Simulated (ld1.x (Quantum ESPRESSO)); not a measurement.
**Pr, PAW: a sweep of the radius of the model core**

Aim: generate and test one potential in full, then change the radius of the model core and see what happens to hardness, ghosts and transferability.

Program: ld1.x (Quantum ESPRESSO) 7.5. Reference atom: PBE, fully relativistic, spherical and spin-unpolarised. All values are calculated.

## (1) The design

The settings as typed:

| Quantity | Value |
| --- | --- |
| element | praseodymium (Pr, Z = 59) |
| type | PAW |
| frozen core | [Kr] 4d10 |
| valence charge | 13 |
| reference configuration | 4f3 5s2 5p6 5d0 6s2 6p0 |
| partial waves | 5s (bound): rcut 1.95, rcutus 2.25 bohr; 6s (bound): rcut 1.95, rcutus 2.25 bohr; 5p (bound): rcut 2.40, rcutus 3.00 bohr; 6p (bound, empty): rcut 2.40, rcutus 3.00 bohr; 5d (bound, empty): rcut 2.60, rcutus 2.90 bohr; 5d channel at 3.35 Ry: rcut 2.60, rcutus 2.90 bohr; 4f (bound): rcut 1.80, rcutus 1.90 bohr; 4f channel at 0.55 Ry: rcut 1.80, rcutus 1.90 bohr |
| local potential | all-electron potential smoothed inside 2.05 bohr (lloc = -1) |
| core correction | Bessel-smoothed model core inside 1.65 bohr |
| augmentation charge | BESSEL, radius 1.65 bohr |

The nodes and maxima of the atom's own shells, from an earlier all-electron run, set the scale for the radii.

All-electron outer shells of the reference configuration (PBE, scalar-relativistic, ld1.x):

```tsv
shell	level (eV)	outermost node (bohr)	outermost maximum (bohr)
4p	-215.23	0.32	0.60
4d	-110.50	0.30	0.64
5s	-39.03	0.74	1.35
5p	-21.47	0.79	1.53
6s	-3.46	1.81	3.85
5d	-2.02	0.91	2.28
4f	-1.25	–	0.69
6p	-1.24	2.18	5.13
```

## (2) Generation of the first potential

The input, Pr.in:

```
 &input
   title='Pr', zed=59., rel=2, dft='PBE', iswitch=3,
   config='[Xe] 4f3 5d0 6s2 6p0', rel_dist='average',
   nld=7, rlderiv=3.25, eminld=-5.0, emaxld=5.0, deld=0.02
 /
 &inputp
   pseudotype=3, lpaw=.true., tm=.true., lloc=-1, rcloc=2.05,
   nlcc=.true., new_core_ps=.true., rcore=1.65,
   which_augfun='BESSEL', rmatch_augfun=1.65,
   file_pseudopw='Pr.UPF', file_wfcaegen='ae.wfc', file_wfcncgen='nc.wfc', file_beta='beta', file_chi='chi', file_wfcusgen='us.wfc'
 /
8
5S  1  0   2.00   0.00  1.95  2.25  0.0
6S  2  0   2.00   0.00  1.95  2.25  0.0
5P  2  1   6.00   0.00  2.40  3.00  0.0
6P  3  1   0.00   0.00  2.40  3.00  0.0
5D  3  2   0.00   0.00  2.60  2.90  0.0
5D  3  2   0.00   3.35  2.60  2.90  0.0
4F  4  3   3.00   0.00  1.80  1.90  0.0
4F  4  3   0.00   0.55  1.80  1.90  0.0
 &test
   configts(1)='4f3 5s2 5p6 5d0 6s2 6p0'
 /
```

Started as:

```console
ld1.x < Pr.in > Pr.out
```

The output, Pr.out (without the banner and most projector matrices):

```text
     Program LD1 v.7.5
 state nlj           4           3   2.5000000000000000       not converged
 state nlj           4           3   3.5000000000000000       not converged
 state nlj           5           2   1.5000000000000000       not converged
 state nlj           5           2   2.5000000000000000       not converged
 state nlj           6           1   1.5000000000000000       not converged
 classical turning point too close to mesh           6           1           1
     --------------------------- All-electron run ----------------------------

     Pr
     dirac relativistic calculation

     atomic number is 59.00
     dft =PBE   lsd =0 sic =0 latt =0  beta=0.20 tr2=1.0E-14
     Exchange-correlation= PBE
                           (   1   4   3   4   0   0   0)
     mesh =1255 r(mesh) =  99.23220 a.u. xmin = -7.00 dx = 0.01250
     1 Ry =  13.60569312 eV, c = 137.03599908

     n l j   nl                  e(Ry)          e(Ha)          e(eV)
     Spin orbit split results
     1 0 0.5 1S 1( 2.00)     -3070.7605     -1535.3802    -41779.8244
     2 0 0.5 2S 1( 2.00)      -493.7916      -246.8958     -6718.3776
     2 1 0.5 2P 1( 2.00)      -466.6563      -233.3281     -6349.1823
     2 1 1.5 2P 1( 4.00)      -431.2116      -215.6058     -5866.9324
     3 0 0.5 3S 1( 2.00)      -106.5322       -53.2661     -1449.4448
     3 1 0.5 3P 1( 2.00)       -94.9984       -47.4992     -1292.5196
     3 1 1.5 3P 1( 4.00)       -87.9759       -43.9879     -1196.9728
     4 0 0.5 4S 1( 2.00)       -21.1760       -10.5880      -288.1144
     4 1 0.5 4P 1( 2.00)       -16.8608        -8.4304      -229.4033
     4 1 1.5 4P 1( 4.00)       -15.3497        -7.6748      -208.8429
     3 2 1.5 3D 1( 4.00)       -67.8647       -33.9324      -923.3468
     3 2 2.5 3D 1( 6.00)       -66.3513       -33.1756      -902.7551
     5 0 0.5 5S 1( 2.00)        -2.8646        -1.4323       -38.9745
     5 1 0.5 5P 1( 2.00)        -1.7204        -0.8602       -23.4078
     5 1 1.5 5P 1( 4.00)        -1.5160        -0.7580       -20.6263
     4 2 1.5 4D 1( 4.00)        -8.2687        -4.1344      -112.5017
     4 2 2.5 4D 1( 6.00)        -8.0036        -4.0018      -108.8946
     4 3 2.5 4F 1( 1.29)        -0.1062        -0.0531        -1.4451
     4 3 3.5 4F 1( 1.71)        -0.0812        -0.0406        -1.1054
     5 2 1.5 5D 1( 0.00)        -0.1559        -0.0779        -2.1207
     5 2 2.5 5D 1( 0.00)        -0.1441        -0.0720        -1.9605
     6 0 0.5 6S 1( 2.00)        -0.2545        -0.1272        -3.4622
     6 1 0.5 6P 1( 0.00)        -0.1000        -0.0500        -1.3601
     6 1 1.5 6P 1( 0.00)        -0.0881        -0.0440        -1.1980
     Averaged results
     1 0     1S 1( 2.00)     -3070.7605     -1535.3802    -41779.8244
     2 0     2S 1( 2.00)      -493.7916      -246.8958     -6718.3776
     2 1     2P 1( 6.00)      -443.0265      -221.5132     -6027.6823
     3 0     3S 1( 2.00)      -106.5322       -53.2661     -1449.4448
     3 1     3P 1( 6.00)       -90.3167       -45.1584     -1228.8217
     4 0     4S 1( 2.00)       -21.1760       -10.5880      -288.1144
     4 1     4P 1( 6.00)       -15.8534        -7.9267      -215.6963
     3 2     3D 1(10.00)       -66.9567       -33.4783      -910.9918
     5 0     5S 1( 2.00)        -2.8646        -1.4323       -38.9745
     5 1     5P 1( 6.00)        -1.5842        -0.7921       -21.5535
     4 2     4D 1(10.00)        -8.1097        -4.0548      -110.3374
     4 3     4F 1( 3.00)        -0.0919        -0.0460        -1.2510
     5 2     5D 1( 0.00)        -0.1488        -0.0744        -2.0246
     6 0     6S 1( 2.00)        -0.2545        -0.1272        -3.4622
     6 1     6P 1( 0.00)        -0.0920        -0.0460        -1.2520

     final scf error:  5.8E-15 reached in  41 iterations

     Etot =  -18485.231091 Ry,   -9242.615546 Ha, -251504.381537 eV

     Ekin =   19884.579580 Ry,    9942.289790 Ha,  270543.487651 eV
     Encl =  -45108.023623 Ry,  -22554.011811 Ha, -613725.926794 eV
     Eh   =    7171.552287 Ry,    3585.776143 Ha,   97573.939626 eV
     Exc  =    -433.339336 Ry,    -216.669668 Ha,   -5895.882020 eV

     normalization and overlap integrals

     s(1S/1S) =  1.000000  <r> =   0.0241  <r2> =    0.0008  r(max) =   0.0153
     s(2S/2S) =  1.000000  <r> =   0.1026  <r2> =    0.0125  r(max) =   0.0872
     s(2P/2P) =  1.000000  <r> =   0.0860  <r2> =    0.0091  r(max) =   0.0670
     s(2P/2P) =  1.000000  <r> =   0.0924  <r2> =    0.0104  r(max) =   0.0723
     s(3S/3S) =  1.000000  <r> =   0.2720  <r2> =    0.0846  r(max) =   0.2491
     s(3P/3P) =  1.000000  <r> =   0.2617  <r2> =    0.0796  r(max) =   0.2369
     s(3P/3P) =  1.000000  <r> =   0.2740  <r2> =    0.0871  r(max) =   0.2491
     s(4S/4S) =  1.000000  <r> =   0.6224  <r2> =    0.4374  r(max) =   0.5827
     s(4P/4P) =  1.000000  <r> =   0.6403  <r2> =    0.4664  r(max) =   0.5901
     s(4P/4P) =  1.000000  <r> =   0.6681  <r2> =    0.5077  r(max) =   0.6126
     s(3D/3D) =  1.000000  <r> =   0.2452  <r2> =    0.0709  r(max) =   0.1989
     s(3D/3D) =  1.000000  <r> =   0.2491  <r2> =    0.0730  r(max) =   0.2014
     s(5S/5S) =  1.000000  <r> =   1.5085  <r2> =    2.5597  r(max) =   1.3464
     s(5P/5P) =  1.000000  <r> =   1.7062  <r2> =    3.3071  r(max) =   1.4880
     s(5P/5P) =  1.000000  <r> =   1.7962  <r2> =    3.6690  r(max) =   1.5643
     s(4D/4D) =  1.000000  <r> =   0.7215  <r2> =    0.6045  r(max) =   0.6281
     s(4D/4D) =  1.000000  <r> =   0.7315  <r2> =    0.6213  r(max) =   0.6360
     s(4F/4F) =  1.000000  <r> =   1.1950  <r2> =    2.0942  r(max) =   0.6855
     s(4F/4F) =  1.000000  <r> =   1.2251  <r2> =    2.2430  r(max) =   0.6942
     s(5D/5D) =  1.000000  <r> =   3.2697  <r2> =   13.2459  r(max) =   2.2478
     s(5D/5D) =  1.000000  <r> =   3.3721  <r2> =   14.1132  r(max) =   2.3047
     s(6S/6S) =  1.000000  <r> =   4.5000  <r2> =   22.9630  r(max) =   3.8476
     s(6P/6P) =  1.000000  <r> =   5.9712  <r2> =   40.8943  r(max) =   4.9405
     s(6P/6P) =  1.000000  <r> =   6.2777  <r2> =   45.1925  r(max) =   5.1938

     ------------------------ End of All-electron run ------------------------

     --------------------- Generating PAW atomic setup --------------------

      Generating local potential from pseudized AE potential:
      Matching radius rcloc =   2.0500

      Local pseudo, rcloc= 2.059 Estimated cut-off energy=     5.91 Ry

      Computing core charge for nlcc:

       r > 1.67 : true rho core
      Core charge pseudized with two Bessel functions
      Integrated core pseudo-charge :   3.70

     Fully relativistic calculation: |psi|^2

     Wfc 5S LC norm =  0.99979007 SC norm =  0.00020989 missing  0.00000004
     Speed at rcutus      0.470 a.u.,  v/c =  0.003431,  (v/c)^2 = -0.00001177

     Wfc 6S LC norm =  0.99997719 SC norm =  0.00002124 missing  0.00000157
     Speed at rcutus      0.293 a.u.,  v/c =  0.002141,  (v/c)^2 =  0.00000459

     Wfc 5P LC norm =  0.99983577 SC norm =  0.00016416 missing  0.00000007
     Speed at rcutus      0.249 a.u.,  v/c =  0.001817,  (v/c)^2 = -0.00000330

     Wfc 5P LC norm =  0.99985101 SC norm =  0.00014867 missing  0.00000031
     Speed at rcutus      0.248 a.u.,  v/c =  0.001809,  (v/c)^2 = -0.00000327

     Wfc 6P LC norm =  0.99998768 SC norm =  0.00001180 missing  0.00000052
     Speed at rcutus      0.231 a.u.,  v/c =  0.001688,  (v/c)^2 =  0.00000285

     Wfc 6P LC norm =  0.99998876 SC norm =  0.00000929 missing  0.00000195
     Speed at rcutus      0.194 a.u.,  v/c =  0.001417,  (v/c)^2 =  0.00000201

     Wfc 5D LC norm =  0.99995119 SC norm =  0.00004871 missing  0.00000010
     Speed at rcutus      0.476 a.u.,  v/c =  0.003476,  (v/c)^2 =  0.00001209

     Wfc 5D LC norm =  0.99995403 SC norm =  0.00004235 missing  0.00000362
     Speed at rcutus      0.478 a.u.,  v/c =  0.003485,  (v/c)^2 =  0.00001215

     Wfc 4F LC norm =  0.99966527 SC norm =  0.00033472 missing  0.00000001
     Speed at rcutus      0.696 a.u.,  v/c =  0.005078,  (v/c)^2 =  0.00002579

     Wfc 4F LC norm =  0.99967294 SC norm =  0.00032660 missing  0.00000046
     Speed at rcutus      0.708 a.u.,  v/c =  0.005165,  (v/c)^2 =  0.00002667
      Wfc-us  5S rcutus= 2.276  Estimated cut-off energy=    10.48 Ry
      Wfc-us  6S rcutus= 2.276  Estimated cut-off energy=    20.71 Ry
      Wfc-us  5P rcutus= 2.997  Estimated cut-off energy=     9.70 Ry
      Wfc-us  5P rcutus= 2.997  Estimated cut-off energy=     9.60 Ry
      Wfc-us  6P rcutus= 2.997  Estimated cut-off energy=    18.14 Ry
      Wfc-us  6P rcutus= 2.997  Estimated cut-off energy=    17.88 Ry
      Wfc-us  5D rcutus= 2.923  Estimated cut-off energy=    13.27 Ry
      Wfc-us  5D rcutus= 2.923  Estimated cut-off energy=    13.23 Ry
      Wfc-us  5D rcutus= 2.923  Estimated cut-off energy=    13.02 Ry
      Wfc-us  5D rcutus= 2.923  Estimated cut-off energy=    12.91 Ry
      Wfc-us  4F rcutus= 1.911  Estimated cut-off energy=    43.50 Ry
      Wfc-us  4F rcutus= 1.911  Estimated cut-off energy=    43.46 Ry
      Wfc-us  4F rcutus= 1.911  Estimated cut-off energy=    67.62 Ry
      Wfc-us  4F rcutus= 1.911  Estimated cut-off energy=    66.22 Ry

     Required augmentation: BESSEL   radius:    1.650000
     Suggested rho cutoff for augmentation:  55.75 Ry

     Estimated PAW energy = -509.736516 Ryd

     The PAW screened D coefficients
     7.16464     2.75233     0.00000     0.00000     0.00000     0.00000
     0.00000     0.00000     0.00000     0.00000     0.00000     0.00000
     0.00000     0.00000
     2.75233     1.03334     0.00000     0.00000     0.00000     0.00000
     0.00000     0.00000     0.00000     0.00000     0.00000     0.00000
     0.00000     0.00000
     0.00000     0.00000    -0.13926     0.00000     0.88718     0.00000
     0.00000     0.00000     0.00000     0.00000     0.00000     0.00000
     0.00000     0.00000
     0.00000     0.00000     0.00000     0.23155     0.00000     0.78847
     0.00000     0.00000     0.00000     0.00000     0.00000     0.00000
     0.00000     0.00000
     0.00000     0.00000     0.88718     0.00000     0.62196     0.00000
     0.00000     0.00000     0.00000     0.00000     0.00000     0.00000
     0.00000     0.00000
     0.00000     0.00000     0.00000     0.78847     0.00000     0.47024
     0.00000     0.00000     0.00000     0.00000     0.00000     0.00000
     0.00000     0.00000
     0.00000     0.00000     0.00000     0.00000     0.00000     0.00000
     0.10719     0.00000     0.08457     0.00000     0.00000     0.00000
     0.00000     0.00000
     0.00000     0.00000     0.00000     0.00000     0.00000     0.00000
     0.00000     0.11223     0.00000     0.08909     0.00000     0.00000
     0.00000     0.00000
     0.00000     0.00000     0.00000     0.00000     0.00000     0.00000
     0.08457     0.00000     0.47115     0.00000     0.00000     0.00000
     0.00000     0.00000
     0.00000     0.00000     0.00000     0.00000     0.00000     0.00000
     0.00000     0.08909     0.00000     0.47187     0.00000     0.00000
     0.00000     0.00000
     0.00000     0.00000     0.00000     0.00000     0.00000     0.00000
     0.00000     0.00000     0.00000     0.00000    -1.07864     0.00000
    -0.65921     0.00000
     0.00000     0.00000     0.00000     0.00000     0.00000     0.00000
     0.00000     0.00000     0.00000     0.00000     0.00000    -1.05907
     0.00000    -0.61598
     0.00000     0.00000     0.00000     0.00000     0.00000     0.00000
     0.00000     0.00000     0.00000     0.00000    -0.65921     0.00000
    -0.61707     0.00000
     0.00000     0.00000     0.00000     0.00000     0.00000     0.00000
     0.00000     0.00000     0.00000     0.00000     0.00000    -0.61598
     0.00000    -0.49956

     The PAW descreened D coefficients (US)
     0.71335     0.10597     0.00000     0.00000     0.00000     0.00000
     0.00000     0.00000     0.00000     0.00000     0.00000     0.00000
     0.00000     0.00000
     0.10597    -0.05883     0.00000     0.00000     0.00000     0.00000
     0.00000     0.00000     0.00000     0.00000     0.00000     0.00000
     0.00000     0.00000
     0.00000     0.00000     3.65308     0.00000    -1.18311     0.00000
     0.00000     0.00000     0.00000     0.00000     0.00000     0.00000
     0.00000     0.00000
     0.00000     0.00000     0.00000     2.92124     0.00000    -0.93192
     0.00000     0.00000     0.00000     0.00000     0.00000     0.00000
     0.00000     0.00000
     0.00000     0.00000    -1.18311     0.00000    -1.69848     0.00000
     0.00000     0.00000     0.00000     0.00000     0.00000     0.00000
     0.00000     0.00000
     0.00000     0.00000     0.00000    -0.93192     0.00000    -1.17702
     0.00000     0.00000     0.00000     0.00000     0.00000     0.00000
     0.00000     0.00000
     0.00000     0.00000     0.00000     0.00000     0.00000     0.00000
     0.48908     0.00000     1.43141     0.00000     0.00000     0.00000
     0.00000     0.00000
     0.00000     0.00000     0.00000     0.00000     0.00000     0.00000
     0.00000     0.40623     0.00000     1.33692     0.00000     0.00000
     0.00000     0.00000
     0.00000     0.00000     0.00000     0.00000     0.00000     0.00000
     1.43141     0.00000     1.78671     0.00000     0.00000     0.00000
     0.00000     0.00000
     0.00000     0.00000     0.00000     0.00000     0.00000     0.00000
     0.00000     1.33692     0.00000     1.78774     0.00000     0.00000
     0.00000     0.00000
     0.00000     0.00000     0.00000     0.00000     0.00000     0.00000
     0.00000     0.00000     0.00000     0.00000     5.52274     0.00000
     2.89180     0.00000
     0.00000     0.00000     0.00000     0.00000     0.00000     0.00000
     0.00000     0.00000     0.00000     0.00000     0.00000     5.41344
     0.00000     2.96074
     0.00000     0.00000     0.00000     0.00000     0.00000     0.00000
     0.00000     0.00000     0.00000     0.00000     2.89180     0.00000
     1.27759     0.00000
     0.00000     0.00000     0.00000     0.00000     0.00000     0.00000
     0.00000     0.00000     0.00000     0.00000     0.00000     2.96074
     0.00000     1.48479

     ------------------- End of pseudopotential generation -------------------

 state nlj           4           3   2.5000000000000000       not converged
 state nlj           4           3   3.5000000000000000       not converged
 state nlj           5           2   1.5000000000000000       not converged
 state nlj           5           2   2.5000000000000000       not converged
 state nlj           6           1   1.5000000000000000       not converged
 classical turning point too close to mesh           6           1           1
     [... the all-electron block is printed once more ...]


     Computing logarithmic derivative in   3.25025
     Computing logarithmic derivative in   3.25025
     Computing the partial wave expansion
     R is outside the sphere for l=    0 j= 0.50
     R is outside the sphere for l=    0 j= 0.50
     R is outside the sphere for l=    1 j= 0.50
     R is outside the sphere for l=    1 j= 0.50
     R is outside the sphere for l=    1 j= 1.50
     R is outside the sphere for l=    1 j= 1.50
     R is outside the sphere for l=    2 j= 1.50
     R is outside the sphere for l=    2 j= 1.50
     R is outside the sphere for l=    2 j= 2.50
     R is outside the sphere for l=    2 j= 2.50
     R is outside the sphere for l=    3 j= 2.50
     R is outside the sphere for l=    3 j= 2.50
     R is outside the sphere for l=    3 j= 3.50
     R is outside the sphere for l=    3 j= 3.50

     ---------------------- Testing the pseudopotential ----------------------

     Pr
     dirac relativistic calculation

     atomic number is 59.00   valence charge is 13.00
     dft = SLA  PW   PBX  PBC   lsd =0 sic =0 latt =0  beta=0.20 tr2=1.0E-14
     mesh =1255 r(mesh) =  99.23220 xmin = -7.00 dx = 0.01250

     n l  j  nl             e AE (Ry)       e PS (Ry)    De AE-PS (Ry)
     4 3 2.5 4F   1( 1.29)       -0.10621       -0.10622        0.00000
     4 3 3.5 4F   1( 1.71)       -0.08124       -0.08125        0.00001
     1 0 0.5 5S   1( 2.00)       -2.86457       -2.86458        0.00000
     2 1 0.5 5P   1( 2.00)       -1.72044       -1.72045        0.00001
     2 1 1.5 5P   1( 4.00)       -1.51601       -1.51601        0.00000
     3 2 1.5 5D   1( 0.00)       -0.15587       -0.15587        0.00000
     3 2 2.5 5D   1( 0.00)       -0.14409       -0.14410        0.00000
     2 0 0.5 6S   1( 2.00)       -0.25447       -0.25447       -0.00000
     3 1 0.5 6P   1( 0.00)       -0.09996       -0.09996       -0.00000
     3 1 1.5 6P   1( 0.00)       -0.08805       -0.08805       -0.00000

     eps = 1.6E-15  iter =  7

     Etot =  -18485.231091 Ry,   -9242.615546 Ha, -251504.381537 eV
     Etotps =  -509.736507 Ry,    -254.868254 Ha,   -6935.318489 eV

     Ekin =     183.214339 Ry,      91.607169 Ha,    2492.758069 eV
     Encl =    -341.510209 Ry,    -170.755105 Ha,   -4646.483107 eV
     Ehrt =      81.898695 Ry,      40.949348 Ha,    1114.288514 eV
     Ecxc =    -433.339332 Ry,    -216.669666 Ha,   -5895.881965 eV
     (Ecc =      -4.665098 Ry,      -2.332549 Ha,     -63.471886 eV)

     ---------------------- End of pseudopotential test ----------------------
```

Wall time 4.5 s (1 thread, shared host). This counts the later configuration tests of the new file too.

(Continued in part 2 of 3.)
